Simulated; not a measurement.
# CrSe2: the cost of one run

Program: an electronic-structure code. Level of theory: DFT LDA+U (U_eff = 1 eV on Cr d), plane waves, PAW. These are calculated values, not measurements.

**1. The structure to begin with**

The structure is cubic, space group Fm-3m (No. 225). Conventional cell: a = 6.064 Å, b = 6.064 Å, c = 6.064 Å, α = 90.00°, β = 90.00°, γ = 90.00°. Around Cr (site symmetry m-3m) lie 8 Se at 2.63 Å. Around Se (site symmetry -43m) lie 4 Cr at 2.63 Å.

As a file:

```
CELL_PARAMETERS angstrom
0.00000 3.03190 3.03190
6.06381 3.03190 3.03190
6.06381 6.06381 0.00000
ATOMIC_POSITIONS crystal
Cr 0.00000 0.00000 0.00000
Se 0.25000 0.25000 0.00000
Se 0.75000 0.75000 0.00000
Cr 0.00000 0.00000 0.50000
Se 0.25000 0.25000 0.50000
Se 0.75000 0.75000 0.50000
```

An earlier series on this cell reached its lowest free state from «canted directions free, 120°», perhaps among other starts.

**2. Total moment locked, 3.00 μB per cell**

input.yaml reads:

```yaml
crystal:
  lattice:
    - [0.0, 3.03190283, 3.03190283]
    - [6.06380566, 3.03190283, 3.03190283]
    - [6.06380566, 6.06380566, 0.0]
  atoms:
    - { symbol: Cr, position: [0.0, 0.0, 0.0], spin: 1.5 }
    - { symbol: Se, position: [0.25, 0.25, 0.0] }
    - { symbol: Se, position: [0.75, 0.75, 0.0] }
    - { symbol: Cr, position: [0.0, 0.0, 0.5], spin: 1.5 }
    - { symbol: Se, position: [0.25, 0.25, 0.5] }
    - { symbol: Se, position: [0.75, 0.75, 0.5] }
basis:
  ecutwfc: 420
  ecutrho_ratio: 4
kpoints:
  mp_grid: { grid: [5, 5, 5] }
hamiltonian:
  xc: lda
  hubbard:
    sites:
      - { site: 0, l: d, u_eff: 1.0, starting_ns: [{ spin: up, occupation_matrix: s0up }, { spin: down, occupation_matrix: s0down }] }
      - { site: 3, l: d, u_eff: 1.0, starting_ns: [{ spin: up, occupation_matrix: s3up }, { spin: down, occupation_matrix: s3down }] }
    occupation_matrices:
      s0up:
        matrix:
          - [0.97, 0.0, 0.0, 0.0, 0.0]
          - [0.0, 0.02, 0.0, 0.0, 0.0]
          - [0.0, 0.0, 0.02, 0.0, 0.0]
          - [0.0, 0.0, 0.0, 0.97, 0.0]
          - [0.0, 0.0, 0.0, 0.0, 0.02]
      s0down:
        matrix:
          - [0.02, 0.0, 0.0, 0.0, 0.0]
          - [0.0, 0.02, 0.0, 0.0, 0.0]
          - [0.0, 0.0, 0.02, 0.0, 0.0]
          - [0.0, 0.0, 0.0, 0.02, 0.0]
          - [0.0, 0.0, 0.0, 0.0, 0.02]
      s3up:
        matrix:
          - [0.97, 0.0, 0.0, 0.0, 0.0]
          - [0.0, 0.02, 0.0, 0.0, 0.0]
          - [0.0, 0.0, 0.02, 0.0, 0.0]
          - [0.0, 0.0, 0.0, 0.97, 0.0]
          - [0.0, 0.0, 0.0, 0.0, 0.02]
      s3down:
        matrix:
          - [0.02, 0.0, 0.0, 0.0, 0.0]
          - [0.0, 0.02, 0.0, 0.0, 0.0]
          - [0.0, 0.0, 0.02, 0.0, 0.0]
          - [0.0, 0.0, 0.0, 0.02, 0.0]
          - [0.0, 0.0, 0.0, 0.0, 0.02]
    ns_hold: { iters: 8 }
scf:
  occupations: { method: gaussian, width: 0.05 }
  lower_state_search: "off"
  max_iter: 150
output:
  forces: true
  stress: true
  eigenvalues: true
  populations: true
  hubbard: { sites: [{ site: 0, l: d }, { site: 3, l: d }] }
magnetization:
  spin_polarized: true
  initial_magnetization: 3.0
  spin_locking: { lock_magnetization: hard }
```

The typed matrices put 0.97 on the chosen orbitals and 0.02 on the others, and are held for 8 cycles. 

The run is started by

```bash
> dft run input.yaml --threads 4 --pin off --max-ram 6144MiB --backend cpu --events-out ev --progress --plain --runs-dir out
```

Q: Estimate wall time and peak memory on 4 threads of Arm Neoverse N1, shared host.

About 17 s, with a peak of 0.64 GiB.
